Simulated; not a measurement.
**CHB2F: molecular dynamics**

Aim: follow the molecule's vibrations and see whether its bonds hold. The start is relaxed first. Runs: 150 steps of 0.5 fs at constant energy, with velocities drawn for 700 K; 120 steps of 3 fs at constant energy, with velocities drawn for 300 K. SMILES of the start: B=C=BF.

All numbers below are computed with an electronic-structure code (RKS PBE/def2-SVP).

## 1. The starting structure

Bond lengths: B1–C2 1.361 Å, C2–B3 1.370 Å, B3–F4 1.288 Å, B1–H5 1.145 Å. Angles: B1–C2–B3 176.7°, C2–B1–H5 177.5°, C2–B3–F4 177.4°.

Structure file:

```xyz
5

B    -0.2979    1.2977   -0.4089
C    -0.0092    0.0110   -0.0721
B     0.2873   -1.2612    0.3413
F     0.5596   -2.4392    0.7842
H    -0.5399    2.3918   -0.6444
```

## 2. Relaxing the start

Contents of input.yaml:

```yaml
crystal:
  periodic: [false, false, false]
  atoms:
    - { symbol: B, position_ang: [-0.2979, 1.29772, -0.40895] }
    - { symbol: C, position_ang: [-0.00922, 0.01101, -0.07213] }
    - { symbol: B, position_ang: [0.28733, -1.26125, 0.34129] }
    - { symbol: F, position_ang: [0.55964, -2.43924, 0.78421] }
    - { symbol: H, position_ang: [-0.53985, 2.39175, -0.64443] }
basis:
  gaussian: { orbitals: def2-SVP }
hamiltonian:
  xc: pbe
relax:
  f_tol: 0.02
  max_steps: 40
scf:
  lower_state_search: "off"
output:
  orbitals: {}
```

Launch:

```console
$ dft run input.yaml --threads 1 --pin off --max-ram 2048MiB --backend cpu --events-out ev --progress --plain --runs-dir out
```

The log of the run, shortened:

```text
Warning: RAYON_NUM_THREADS=1 ignored (pool sized by the plan → 1); use --threads N
[...]
Functional definition: PBE
[...]
672 factors; their error is unknown
[...]
mean field -5111.57205299 eV, -187.8468081993 hartree, gradient 1.0e-6 eV, S^2 0.000000; 0 other end points of the search recorded, 0 dependent functions left out
[...]
reference -5111.57208519 eV, -187.8468093827 hartree; 13, 13 occupied and 48, 48 virtual orbitals, 672 factors
relax step   1: F+E_penalty+E_count = -5111.57205299 eV  Δ(F+E_penalty+E_count) = +0.000e0 eV  max|allowed force component| = 1.288e0 eV/Å  Δτ_max = 0.0000 Å  (16 SCF iters, accepted)
[...]
relax step   5: F+E_penalty+E_count = -5111.61213927 eV  Δ(F+E_penalty+E_count) = +1.446e-4 eV  max|allowed force component| = 1.653e-1 eV/Å  Δτ_max = 0.0068 Å  (20 SCF iters, rejected (line search))
[...]
relax step   6: F+E_penalty+E_count = -5111.61231538 eV  Δ(F+E_penalty+E_count) = -3.150e-5 eV  max|allowed force component| = 2.465e-3 eV/Å  Δτ_max = 0.0033 Å  (21 SCF iters, accepted)
Total energy: -5111.61234771 eV, -187.8482890032 hartree
Atom 0 at    -0.296858     1.302481    -0.385606 Å, force     0.000674    -0.002009     0.000925 eV/Å
Atom 1 at    -0.005029     0.020674    -0.010184 Å, force    -0.000318     0.001004     0.002465 eV/Å
Atom 2 at     0.288660    -1.267406     0.373610 Å, force     0.000356     0.000270    -0.000110 eV/Å
Atom 3 at     0.564665    -2.477086     0.734590 Å, force    -0.000397     0.000338    -0.001507 eV/Å
Atom 4 at    -0.551438     2.421327    -0.712422 Å, force    -0.000315     0.000397    -0.001774 eV/Å
Dipole moment:     0.013221    -0.057758     0.018284 e Å
Checks for a lower state left out: stability, starts, cluster_reference, orbital_swaps, neighbouring_geometries, increment
```

Wall time 7.7 s (1 thread of an x86-64 CPU, shared host); peak memory 0.13 GiB.

Relaxation path:

```tsv
step	energy from step 1 (eV)	largest force component (eV/Å)
1	0.0000	1.2885
2	-0.0340	0.3201
3	-0.0384	0.0634
4	-0.0402	0.0293
5x	-0.0401	0.1653
6	-0.0403	0.0025
```

Step 1 is the start. 1 step was tried and not accepted (marked x).

After: Bond lengths: B1–C2 1.367 Å, C2–B3 1.376 Å, B3–F4 1.292 Å, B1–H5 1.193 Å. Angles: B1–C2–B3 179.7°, C2–B1–H5 180.0°, C2–B3–F4 180.0°.

## 3. Run 1

150 steps of 0.5 fs at constant energy, with velocities drawn for 700 K, from the relaxed start.

Contents of input.yaml:

```yaml
crystal:
  periodic: [false, false, false]
  atoms:
    - { symbol: B, position_ang: [-0.296858, 1.302481, -0.385606] }
    - { symbol: C, position_ang: [-0.005029, 0.020674, -0.010184] }
    - { symbol: B, position_ang: [0.28866, -1.267406, 0.37361] }
    - { symbol: F, position_ang: [0.564665, -2.477086, 0.73459] }
    - { symbol: H, position_ang: [-0.551438, 2.421327, -0.712422] }
basis:
  gaussian: { orbitals: def2-SVP }
hamiltonian:
  xc: pbe
md:
  timestep: 0.5
  n_steps: 150
  ensemble: nve
  temperature: 700.0
  initial_velocities: maxwell_boltzmann
  seed: 303014
scf:
  lower_state_search: "off"
```

Launch:

```console
$ dft run input.yaml --threads 1 --pin off --max-ram 2048MiB --backend cpu --events-out ev --progress --plain --runs-dir out
```

The log of the run, shortened:

```text
Warning: RAYON_NUM_THREADS=1 ignored (pool sized by the plan → 1); use --threads N
[...]
[... 1 set-up line as earlier in the session ...]
[...]
672 factors; their error is unknown
[...]
mean field -5111.61231537 eV, -187.8482878147 hartree, gradient 1.2e-6 eV, S^2 0.000000; 0 other end points of the search recorded, 0 dependent functions left out
[...]
reference -5111.61234771 eV, -187.8482890031 hartree; 13, 13 occupied and 48, 48 virtual orbitals, 672 factors
md step     0: t =     0.00 fs  T =   700.0 K  F+E_penalty+E_count = -5111.61231537 eV  E_kin = 0.271446 eV  conserved = -5111.34086938 eV  (15 SCF iters)
[...]
md step    19: t =     9.50 fs  T =   343.9 K  F+E_penalty+E_count = -5111.47352128 eV  E_kin = 0.133360 eV  conserved = -5111.34016080 eV  (20 SCF iters)
[...]
md step    38: t =    19.00 fs  T =   435.6 K  F+E_penalty+E_count = -5111.50933371 eV  E_kin = 0.168936 eV  conserved = -5111.34039797 eV  (20 SCF iters)
[...]
md step    57: t =    28.50 fs  T =   260.2 K  F+E_penalty+E_count = -5111.44061522 eV  E_kin = 0.100893 eV  conserved = -5111.33972184 eV  (19 SCF iters)
[...]
md step    74: t =    37.00 fs  T =   191.2 K  F+E_penalty+E_count = -5111.41363795 eV  E_kin = 0.074146 eV  conserved = -5111.33949221 eV  (21 SCF iters)
md step    75: t =    37.50 fs  T =   167.5 K  F+E_penalty+E_count = -5111.40430538 eV  E_kin = 0.064963 eV  conserved = -5111.33934235 eV  (21 SCF iters)
```

## 4. The log goes on: dynamics from the start

Output, continued, shortened:

```text
md step    76: t =    38.00 fs  T =   174.3 K  F+E_penalty+E_count = -5111.40691991 eV  E_kin = 0.067601 eV  conserved = -5111.33931852 eV  (20 SCF iters)
[...]
md step    94: t =    47.00 fs  T =   298.1 K  F+E_penalty+E_count = -5111.45540693 eV  E_kin = 0.115592 eV  conserved = -5111.33981501 eV  (20 SCF iters)
[...]
md step   112: t =    56.00 fs  T =   138.7 K  F+E_penalty+E_count = -5111.39346694 eV  E_kin = 0.053794 eV  conserved = -5111.33967321 eV  (22 SCF iters)
[...]
md step   130: t =    65.00 fs  T =   437.1 K  F+E_penalty+E_count = -5111.50950311 eV  E_kin = 0.169506 eV  conserved = -5111.33999724 eV  (19 SCF iters)
[...]
md step   148: t =    74.00 fs  T =   374.1 K  F+E_penalty+E_count = -5111.48530909 eV  E_kin = 0.145057 eV  conserved = -5111.34025176 eV  (20 SCF iters)
[...]
md step   149: t =    74.50 fs  T =   421.3 K  F+E_penalty+E_count = -5111.50379308 eV  E_kin = 0.163374 eV  conserved = -5111.34041907 eV  (19 SCF iters)
[...]
md step   150: t =    75.00 fs  T =   454.3 K  F+E_penalty+E_count = -5111.51668574 eV  E_kin = 0.176162 eV  conserved = -5111.34052338 eV  (19 SCF iters)
Total energy: -5111.51671805 eV, -187.8447746777 hartree
Atom 0 at    -0.273264     1.289965    -0.366477 Å, force    -0.068489    -1.190007     0.374571 eV/Å
Atom 1 at     0.004777    -0.019250    -0.036454 Å, force    -0.435584     2.375895    -0.675160 eV/Å
Atom 2 at     0.262478    -1.273166     0.376612 Å, force     0.084874     0.238193    -0.154510 eV/Å
Atom 3 at     0.564548    -2.439256     0.732592 Å, force     0.392720    -1.987754     0.649626 eV/Å
Atom 4 at    -0.638340     2.380042    -0.599081 Å, force     0.026480     0.563673    -0.194528 eV/Å
Dipole moment:     0.004240    -0.063048     0.042170 e Å
Checks for a lower state left out: stability, starts, cluster_reference, orbital_swaps, neighbouring_geometries, increment
```

Wall time 1.7 min (1 thread of an x86-64 CPU, shared host); peak memory 0.22 GiB.

## 5. Frames and traces

The trajectory, every 6 steps (energies from step 0):

```tsv
time (fs)	T (K)	potential energy change (meV/atom)	total energy change (meV/atom)
0.0	700	0.0	0.00
3.0	347	27.6	0.26
6.0	325	29.3	0.17
9.0	370	25.7	0.13
12.0	158	42.2	0.20
15.0	178	40.7	0.25
18.0	482	17.0	0.04
21.0	252	35.0	0.27
24.0	488	16.6	0.11
27.0	480	17.2	0.10
30.0	163	41.9	0.27
33.0	432	20.9	0.07
36.0	302	31.0	0.17
39.0	278	33.0	0.24
42.0	630	5.4	0.02
45.0	308	30.6	0.26
48.0	362	26.4	0.15
51.0	356	26.8	0.13
54.0	98	47.0	0.25
57.0	246	35.4	0.18
60.0	428	21.2	0.08
63.0	236	36.3	0.29
66.0	583	9.2	0.08
69.0	506	15.2	0.12
72.0	199	39.2	0.28
75.0	454	19.1	0.07
```

time (fs), T (K) and a bar:
```
      0.0        700 ##############################
      3.5        298 ##########
      6.5        353 #############
     10.0        311 ##########
     13.0        106 
     16.5        376 ##############
     19.5        388 ##############
     23.0        348 ############
     26.0        585 ########################
     29.5        173 ####
     32.5        380 ##############
     36.0        302 ##########
     39.0        278 #########
     42.5        604 #########################
     45.5        278 #########
     49.0        409 ###############
     52.0        268 ########
     55.5        102 
     58.5        404 ###############
     62.0        270 ########
     65.0        437 #################
     68.5        577 ########################
     71.5        198 #####
     75.0        454 ##################
```

## 6. Positions and forces

Positions (Å) and forces (eV/Å):

```xyz
5
time_fs=9.5 T=344 dE=0.1388
B    -0.329    1.338   -0.381    0.579    0.137   -0.217
C     0.024    0.042   -0.049   -0.205   -1.478    0.757
B     0.247   -1.292    0.408    0.023    1.879   -0.875
F     0.583   -2.502    0.739   -0.251    0.366   -0.003
H    -0.443    2.513   -0.745   -0.146   -0.904    0.338
5
time_fs=19.0 T=436 dE=0.1030
B    -0.312    1.319   -0.372    0.292    0.088   -0.132
C     0.029    0.020   -0.054   -0.593    1.038   -0.078
B     0.224   -1.253    0.400    1.072   -2.385    0.399
F     0.587   -2.497    0.739   -0.753    1.861   -0.381
H    -0.509    2.479   -0.690   -0.018   -0.602    0.191
5
time_fs=28.0 T=329 dE=0.1449
B    -0.277    1.290   -0.367   -0.205   -0.189    0.100
C     0.006    0.009   -0.047    0.374   -1.810    0.629
B     0.258   -1.294    0.393   -0.666    3.922   -1.381
F     0.568   -2.444    0.731    0.639   -2.971    0.951
H    -0.631    2.363   -0.603   -0.141    1.048   -0.299
5
time_fs=37.5 T=168 dE=0.2080
B    -0.268    1.290   -0.365   -0.306   -0.827    0.314
C    -0.013   -0.021   -0.030   -0.851    4.751   -1.486
B     0.288   -1.234    0.341    1.241   -5.420    1.747
F     0.560   -2.461    0.747   -0.211    1.069   -0.403
H    -0.663    2.378   -0.589    0.127    0.427   -0.172
5
time_fs=47.0 T=298 dE=0.1569
B    -0.303    1.329   -0.365   -0.065    0.716   -0.235
C    -0.037    0.036   -0.044    1.068   -3.333    0.865
B     0.344   -1.307    0.336   -1.374    3.996   -0.965
F     0.555   -2.482    0.763    0.371   -1.091    0.248
H    -0.518    2.478   -0.655    0.000   -0.288    0.088
5
time_fs=56.0 T=139 dE=0.2188
B    -0.329    1.352   -0.365    0.917   -1.347    0.130
C    -0.025    0.007   -0.038   -0.685    2.927   -0.775
B     0.340   -1.256    0.314    0.166   -2.940    1.304
F     0.558   -2.509    0.774   -0.191    2.245   -0.982
H    -0.404    2.537   -0.702   -0.206   -0.885    0.323
5
time_fs=65.5 T=514 dE=0.0727
B    -0.302    1.298   -0.358   -0.090    1.202   -0.357
C    -0.020    0.028   -0.045    0.764   -3.158    0.846
B     0.315   -1.284    0.344   -0.699    2.098   -0.502
F     0.558   -2.470    0.754    0.218   -0.606    0.114
H    -0.481    2.422   -0.645   -0.192    0.463   -0.100
5
time_fs=75.0 T=454 dE=0.0956
B    -0.273    1.290   -0.366   -0.069   -1.190    0.375
C     0.005   -0.019   -0.036   -0.436    2.376   -0.675
B     0.263   -1.273    0.377    0.085    0.238   -0.154
F     0.565   -2.439    0.733    0.393   -1.988    0.650
H    -0.638    2.380   -0.599    0.026    0.564   -0.195
```

Reading of run 1. The temperature starts at 700 K and averages 355 K in the second half, where it ranges from 82 to 660 K; a mean near half the start is what vibrations about a minimum give, since they share energy equally between motion and strain. The total energy strays from its start by at most 0.31 meV/atom, 1.1 % of the mean kinetic energy, so a step of 0.5 fs is short enough over this time. No bond forms or breaks.

## 7. Run 2

120 steps of 3 fs at constant energy, with velocities drawn for 300 K, from the relaxed start.

Edit input.yaml of step 3 so:

```diff
@@ -13,8 +13,8 @@
 md:
-  timestep: 0.5
-  n_steps: 150
+  timestep: 3.0
+  n_steps: 120
   ensemble: nve
-  temperature: 700.0
+  temperature: 300.0
   initial_velocities: maxwell_boltzmann
-  seed: 303014
+  seed: 965718
 scf:
```

Launch:

```console
$ dft run input.yaml --threads 1 --pin off --max-ram 2048MiB --backend cpu --events-out ev --progress --plain --runs-dir out
```

The log of the run, shortened:

```text
Warning: RAYON_NUM_THREADS=1 ignored (pool sized by the plan → 1); use --threads N
[...]
[... 1 set-up line as earlier in the session ...]
[...]
672 factors; their error is unknown
[...]
mean field -5111.61231537 eV, -187.8482878147 hartree, gradient 1.2e-6 eV, S^2 0.000000; 0 other end points of the search recorded, 0 dependent functions left out
[...]
reference -5111.61234771 eV, -187.8482890031 hartree; 13, 13 occupied and 48, 48 virtual orbitals, 672 factors
md step     0: t =     0.00 fs  T =   300.0 K  F+E_penalty+E_count = -5111.61231537 eV  E_kin = 0.116334 eV  conserved = -5111.49598137 eV  (15 SCF iters)
[...]
md step    15: t =    45.00 fs  T =   190.8 K  F+E_penalty+E_count = -5111.53210422 eV  E_kin = 0.074007 eV  conserved = -5111.45809742 eV  (20 SCF iters)
[...]
md step    30: t =    90.00 fs  T =    92.3 K  F+E_penalty+E_count = -5111.46036560 eV  E_kin = 0.035794 eV  conserved = -5111.42457209 eV  (20 SCF iters)
[...]
md step    45: t =   135.00 fs  T =   272.7 K  F+E_penalty+E_count = -5111.53481522 eV  E_kin = 0.105761 eV  conserved = -5111.42905393 eV  (19 SCF iters)
[...]
md step    60: t =   180.00 fs  T =   293.7 K  F+E_penalty+E_count = -5111.32665309 eV  E_kin = 0.113880 eV  conserved = -5111.21277339 eV  (20 SCF iters)
md step    61: t =   183.00 fs  T =   442.2 K  F+E_penalty+E_count = -5111.47212728 eV  E_kin = 0.171472 eV  conserved = -5111.30065515 eV  (20 SCF iters)
```

## 8. The log goes on: dynamics from the start

The log, continued, shortened:

```text
md step    62: t =   186.00 fs  T =   218.9 K  F+E_penalty+E_count = -5111.34333129 eV  E_kin = 0.084889 eV  conserved = -5111.25844238 eV  (20 SCF iters)
[...]
md step    76: t =   228.00 fs  T =  3264.0 K  F+E_penalty+E_count = -5109.98171777 eV  E_kin = 1.265732 eV  conserved = -5108.71598584 eV  (28 SCF iters)
[...]
md step    90: t =   270.00 fs  T = 61560311.6 K  F+E_penalty+E_count = -5084.26431406 eV  E_kin = 23871.857452 eV  conserved = 18787.59313839 eV  (281 SCF iters)
[...]
md step   104: t =   312.00 fs  T = 61560205.7 K  F+E_penalty+E_count = -5084.22332221 eV  E_kin = 23871.816361 eV  conserved = 18787.59303835 eV  (267 SCF iters)
[...]
md step   118: t =   354.00 fs  T = 61560176.6 K  F+E_penalty+E_count = -5084.21206143 eV  E_kin = 23871.805093 eV  conserved = 18787.59303203 eV  (379 SCF iters)
[...]
md step   119: t =   357.00 fs  T = 61560175.3 K  F+E_penalty+E_count = -5084.21156132 eV  E_kin = 23871.804593 eV  conserved = 18787.59303187 eV  (385 SCF iters)
[...]
md step   120: t =   360.00 fs  T = 61560174.1 K  F+E_penalty+E_count = -5084.21108580 eV  E_kin = 23871.804118 eV  conserved = 18787.59303172 eV  (399 SCF iters)
Total energy: -5084.21116118 eV, -186.8413139714 hartree
Atom 0 at    -3.090629    32.535506   -20.945394 Å, force     0.000051    -0.000366     0.000204 eV/Å
Atom 1 at  -335.227973   168.078277   299.029019 Å, force     0.000000    -0.000000    -0.000000 eV/Å
Atom 2 at   377.851916  -236.399348  -304.703473 Å, force    -0.000001     0.000001     0.000001 eV/Å
Atom 3 at     2.379869    -5.909361     0.169676 Å, force    -0.000050     0.000365    -0.000204 eV/Å
Atom 4 at   -59.461487   251.245904   -61.121971 Å, force     0.000000     0.000000    -0.000000 eV/Å
Dipole moment:    66.906600   -55.313536   -48.421604 e Å
Checks for a lower state left out: stability, starts, cluster_reference, orbital_swaps, neighbouring_geometries, increment
```

It took 4.4 min on 1 thread of an x86-64 CPU, shared host; peak memory 0.22 GiB.

## 9. What the atoms did

The trajectory, every 5 steps (energies from step 0):

```tsv
time (fs)	T (K)	potential energy change (meV/atom)	total energy change (meV/atom)
0.0	300	0.0	0.00
15.0	105	16.8	1.60
30.0	207	12.4	5.18
45.0	191	16.0	7.58
60.0	53	28.5	9.28
75.0	201	23.3	15.62
90.0	92	30.4	14.28
105.0	233	12.0	6.84
120.0	220	20.4	14.22
135.0	273	15.5	13.39
150.0	257	17.7	14.35
165.0	107	51.6	36.68
180.0	294	57.1	56.64
195.0	206	72.3	64.96
210.0	577	13.4	34.94
225.0	1309	179.2	257.47
240.0	149223	2827.8	14377.70
255.0	61560484	5456.4	4779817.97
270.0	61560312	5469.6	4779817.82
285.0	61560252	5474.2	4779817.81
300.0	61560221	5476.6	4779817.81
315.0	61560203	5478.0	4779817.80
330.0	61560190	5479.0	4779817.80
345.0	61560181	5479.7	4779817.80
360.0	61560174	5480.2	4779817.80
```

time (fs), T (K) and a bar:
```
      0.0        300 
     15.0        105 
     30.0        207 
     48.0        134 
     63.0        189 
     78.0        220 
     93.0        200 
    111.0        207 
    126.0        164 
    141.0        286 
    156.0        345 
    171.0        237 
    189.0        398 
    204.0        439 
    219.0        743 
    234.0       1821 
    249.0   61560787 ##############################
    267.0   61560331 ##############################
    282.0   61560261 ##############################
    297.0   61560226 ##############################
    312.0   61560206 ##############################
    330.0   61560190 ##############################
    345.0   61560181 ##############################
    360.0   61560174 ##############################
```

Bonds that form or break, judged by distance (formed within 1.15 times the sum of covalent radii and held on average over 12 fs, broken when stretched by half; pairs already stretched at the start don't count as bonds):

```tsv
time (fs)	bond	event
234.0	B1–H5	breaks
246.0	B1–C2	breaks
249.0	C2–B3	breaks
249.0	B3–F4	breaks
```

Reading of run 2. The temperature runs away to 61560787 K: the integration has become unstable, and nothing after that is physical.

## 10. Results

| quantity | value |
| --- | --- |
| relaxation of the start | 4 moves, 0.040 eV lower |
| run 1: length | 150 steps of 0.5 fs |
| run 1: temperature, first and last step | 700 and 454 K |
| run 1: temperature, second half | mean 355 K, from 82 to 660 K |
| run 1: potential energy, second half | +27 meV/atom from this run's first step |
| run 1: largest change of the total energy | 0.31 meV/atom |
| run 1: bonds formed or broken | 0 |
| run 2: length | 120 steps of 3 fs |
| run 2: temperature, first and last step | 300 and 61560174 K |
| run 2: temperature, second half | mean 38623485 K, from 144 to 61560787 K |
| run 2: potential energy, second half | +4577 meV/atom from this run's first step |
| run 2: largest change of the total energy | 4779820.96 meV/atom |
| run 2: bonds formed or broken | 4 |

**Reading.** Mean temperatures of the second halves: 355 K, none that means anything (unstable run). Bonds changed in run 2 (an artefact of the unstable or too long step). The nuclei move classically, without zero-point motion, which matters most for hydrogen.
